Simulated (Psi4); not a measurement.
# SCAN/cc-pVDZ (sweep point 6) run of GaNH4 (GaH2(NH2))

Aim: the vertical electron affinity of GaNH4 (GaH2(NH2)) at SCAN/cc-pVDZ (sweep point 6), from 2 runs. The job is set up through a Python script.

The calculation is run with Psi4 1.11.

4 further runs of the same task are left out: 4 set aside as unsound or not needed.

### Step 1. Starting point

The species is GaNH4 (6 atoms), meant as a singlet with charge 0. SMILES: `[H][Ga]([H])[NH2]`. The shape comes from GFN2-xTB, which is rough for such elements, and wasn't checked as a minimum.

Bond lengths: Ga1–N4 1.802 Å, Ga1–H2 1.547 Å, Ga1–H3 1.547 Å, N4–H5 1.013 Å, N4–H6 1.014 Å. Angles: Ga1–N4–H5 125.6°, Ga1–N4–H6 126.0°, H2–Ga1–N4 119.2°, H3–Ga1–N4 119.0°, H5–N4–H6 108.4°, H2–Ga1–H3 121.8°.

### Step 2. A single-point energy at SCAN/cc-pVDZ (sweep point 6)

job.py

```python
import psi4

psi4.set_memory('1600 MB')
psi4.set_num_threads(1)
psi4.set_output_file('output.dat', False)

geom = psi4.geometry("""
0 1
Ga     0.80133836     1.38603852     0.01445640
H      3.57165796     1.42502357     0.94762206
H     -0.55057171     3.81395865    -0.89601364
N     -0.90366703    -1.56053583    -0.00236216
H     -2.71311759    -1.79733741    -0.58218682
H     -0.20564000    -3.26714750     0.51848416
units au
symmetry c1
""")

options = {'puream': True, 'scf_type': 'pk', 'dft_radial_points': 99, 'dft_spherical_points': 590}
psi4.set_options(options)

e_tot, wfn = psi4.energy("scan/cc-pVDZ", return_wfn=True)
print(f'scan/cc-pVDZ energy: {e_tot:.10f} Eh')
```

Launch:

```
$ python job.py
```

output.dat:

```text
[...]
  Running in c1 symmetry.
[...]
  Nuclear repulsion =  108.906552836141557
[...]
  Multiplicity = 1
[...]
  Nalpha       = 21
  Nbeta        = 21
[...]
    Number of basis functions: 61
[...]
   @RKS iter   1: -1981.30348586300352   -2.88190e+00   1.85985e-02 ADIIS/DIIS
[...]
   @RKS iter   9: -1982.09651249477906   -1.20438e-08   1.24176e-07 DIIS
[...]
    Orbital Energies [Eh]
    ---------------------
    Doubly Occupied:
       1A   -372.124494     2A    -45.810507     3A    -40.525924
       4A    -40.521780     5A    -40.521409     6A    -14.152559
       7A     -5.457608     8A     -3.723137     9A     -3.714478
      10A     -3.713942    11A     -0.811106    12A     -0.758788
      13A     -0.756289    14A     -0.755344    15A     -0.754741
      16A     -0.740190    17A     -0.436028    18A     -0.432411
      19A     -0.318488    20A     -0.268866    21A     -0.229053
[...]
  @RKS Final Energy: -1982.09651249477906
   => Energetics <=
    Nuclear Repulsion Energy =            108.9065528361415573
    One-Electron Energy =               -2977.1973205569620404
    Two-Electron Energy =                 969.7317897515732739
    DFT Exchange-Correlation Energy =     -83.5375345255317683
    Empirical Dispersion Energy =           0.0000000000000000
    VV10 Nonlocal Energy =                  0.0000000000000000
    Total Energy =                      -1982.0965124947790628
[...]
 Multipole Moments:
 ------------------------------------------------------------------------------------
     Multipole            Electronic (a.u.)      Nuclear  (a.u.)        Total (a.u.)
 ------------------------------------------------------------------------------------
 L = 1.  Multiply by 2.5417464519 to convert [e a0] to [Debye]
 Dipole X            :          1.7124235           -1.9963096           -0.2838861
 Dipole Y            :          2.9528868           -3.4536159           -0.5007291
 Dipole Z            :          0.0233466           -0.0398680           -0.0165213
 Magnitude           :                                                    0.5758419
[...]
```

The script printed:

```text
scan/cc-pVDZ energy: -1982.0965124948 Eh
```

Wall time 31 s (1 thread of Intel Xeon Platinum 8259CL at 2.50GHz (Skylake/Cascade Lake), shared host); peak memory 1.2 GiB.

### Step 3. The doublet anion

calc.py

```python
import psi4

psi4.set_memory('1600 MB')
psi4.set_num_threads(1)
psi4.set_output_file('output.dat', False)

mol = psi4.geometry("""
-1 2
Ga     0.80133836     1.38603852     0.01445640
H      3.57165796     1.42502357     0.94762206
H     -0.55057171     3.81395865    -0.89601364
N     -0.90366703    -1.56053583    -0.00236216
H     -2.71311759    -1.79733741    -0.58218682
H     -0.20564000    -3.26714750     0.51848416
units au
symmetry c1
""")

psi4.set_options({
    'reference': 'uks',
    'puream': True,
    'scf_type': 'pk',
    'dft_radial_points': 99,
    'dft_spherical_points': 590,
    'maxiter': 150,
})

E = psi4.energy('scan/cc-pVDZ')
print('E =', round(E, 9))
for k, v in sorted(psi4.core.scalar_variables().items()):
    print(f'{k:45s} {v:18.10f}')
```

Launch:

```
$ python calc.py
```

output.dat:

```text
[...]
  Running in c1 symmetry.
[...]
  Nuclear repulsion =  108.906552836141557
[...]
  Multiplicity = 2
[...]
  Nalpha       = 22
  Nbeta        = 21
[...]
    Number of basis functions: 61
[...]
   @UKS iter   1: -1980.94027851882925   -2.51870e+00   2.03565e-02 ADIIS/DIIS
[...]
   @UKS iter  10: -1982.05529539740337   -6.15705e-09   6.05738e-07 DIIS
[...]
   @S^2 Observed:                7.550590348E-01
[...]
    Orbital Energies [Eh]
    ---------------------
    Alpha Occupied:
       1A   -371.882942     2A    -45.568527     3A    -40.283008
       4A    -40.280815     5A    -40.280121     6A    -13.930471
       7A     -5.214636     8A     -3.475636     9A     -3.473471
      10A     -3.473462    11A     -0.593676    12A     -0.515573
      13A     -0.514828    14A     -0.511881    15A     -0.511229
      16A     -0.506020    17A     -0.231485    18A     -0.213301
      19A     -0.101448    20A     -0.054231    21A     -0.020763
      22A      0.132033
    Alpha Virtual:
      23A      0.205227    24A      0.249682    25A      0.280197
[...]
  @UKS Final Energy: -1982.05529539740337
   => Energetics <=
    Nuclear Repulsion Energy =            108.9065528361415573
    One-Electron Energy =               -2986.9483590027421087
    Two-Electron Energy =                 979.7330106105378036
    DFT Exchange-Correlation Energy =     -83.7464998413405652
    Empirical Dispersion Energy =           0.0000000000000000
    VV10 Nonlocal Energy =                  0.0000000000000000
    Total Energy =                      -1982.0552953974033699
[...]
 Multipole Moments:
 ------------------------------------------------------------------------------------
     Multipole            Electronic (a.u.)      Nuclear  (a.u.)        Total (a.u.)
 ------------------------------------------------------------------------------------
 L = 1.  Multiply by 2.5417464519 to convert [e a0] to [Debye]
 Dipole X            :          1.4953116           -1.9963096           -0.5009980
 Dipole Y            :          2.5824938           -3.4536159           -0.8711221
 Dipole Z            :          0.0278084           -0.0398680           -0.0120595
 Magnitude           :                                                    1.0049866
[...]
```

The script printed:

```text
E = -1982.055295397
CURRENT ENERGY                                  -1982.0552953974
CURRENT REFERENCE ENERGY                        -1982.0552953974
DD SOLVATION ENERGY                                 0.0000000000
DFT FUNCTIONAL TOTAL ENERGY                     -1982.0552953974
DFT TOTAL ENERGY                                -1982.0552953974
DFT VV10 ENERGY                                     0.0000000000
DFT XC ENERGY                                     -83.7464998413
GRID ELECTRONS ALPHA                               21.9999998617
GRID ELECTRONS BETA                                21.0000000641
GRID ELECTRONS TOTAL                               42.9999999258
NUCLEAR REPULSION ENERGY                          108.9065528361
ONE-ELECTRON ENERGY                             -2986.9483590027
PCM POLARIZATION ENERGY                             0.0000000000
PE ENERGY                                           0.0000000000
SCF ITERATION ENERGY                            -1982.0552953974
SCF ITERATIONS                                     10.0000000000
SCF TOTAL ENERGY                                -1982.0552953974
TWO-ELECTRON ENERGY                               979.7330106105
XC GRID RADIAL POINTS                              99.0000000000
XC GRID SPHERICAL POINTS                          590.0000000000
XC GRID TOTAL POINTS                           335262.0000000000
```

Run time: 43 s. Hardware: 1 thread of Intel Xeon Platinum 8259CL at 2.50GHz (Skylake/Cascade Lake), shared host; peak memory 1.2 GiB.

### Step 4. What came out

At SCAN/cc-pVDZ (sweep point 6):

| quantity | value |
| --- | --- |
| singlet GaNH4: total energy | -1982.09651 Eh |
| singlet GaNH4: dipole moment | 1.46 D |
| singlet GaNH4: HOMO energy | -6.23 eV |
| singlet GaNH4: LUMO energy | -1.08 eV |
| singlet GaNH4: HOMO–LUMO gap | 5.16 eV |
| doublet anion: total energy | -1982.05530 Eh |
| doublet anion: HOMO energy (highest over α and β) | 3.59 eV |
| doublet anion: LUMO energy (lowest over α and β) | 5.25 eV |
| doublet anion: ⟨S²⟩ | 0.755 |
| vertical electron affinity (to the doublet anion) | -1.122 eV |

In words: The anion lies 1.12 eV (108 kJ/mol) above the neutral: the electron isn't bound at this level, and such a value depends on the basis. Without diffuse functions anions come out too high. The HOMO (doublet anion) lies at positive energy, 3.59 eV, as semi-local functionals often give for anions; only total energies tell whether the electron is bound.
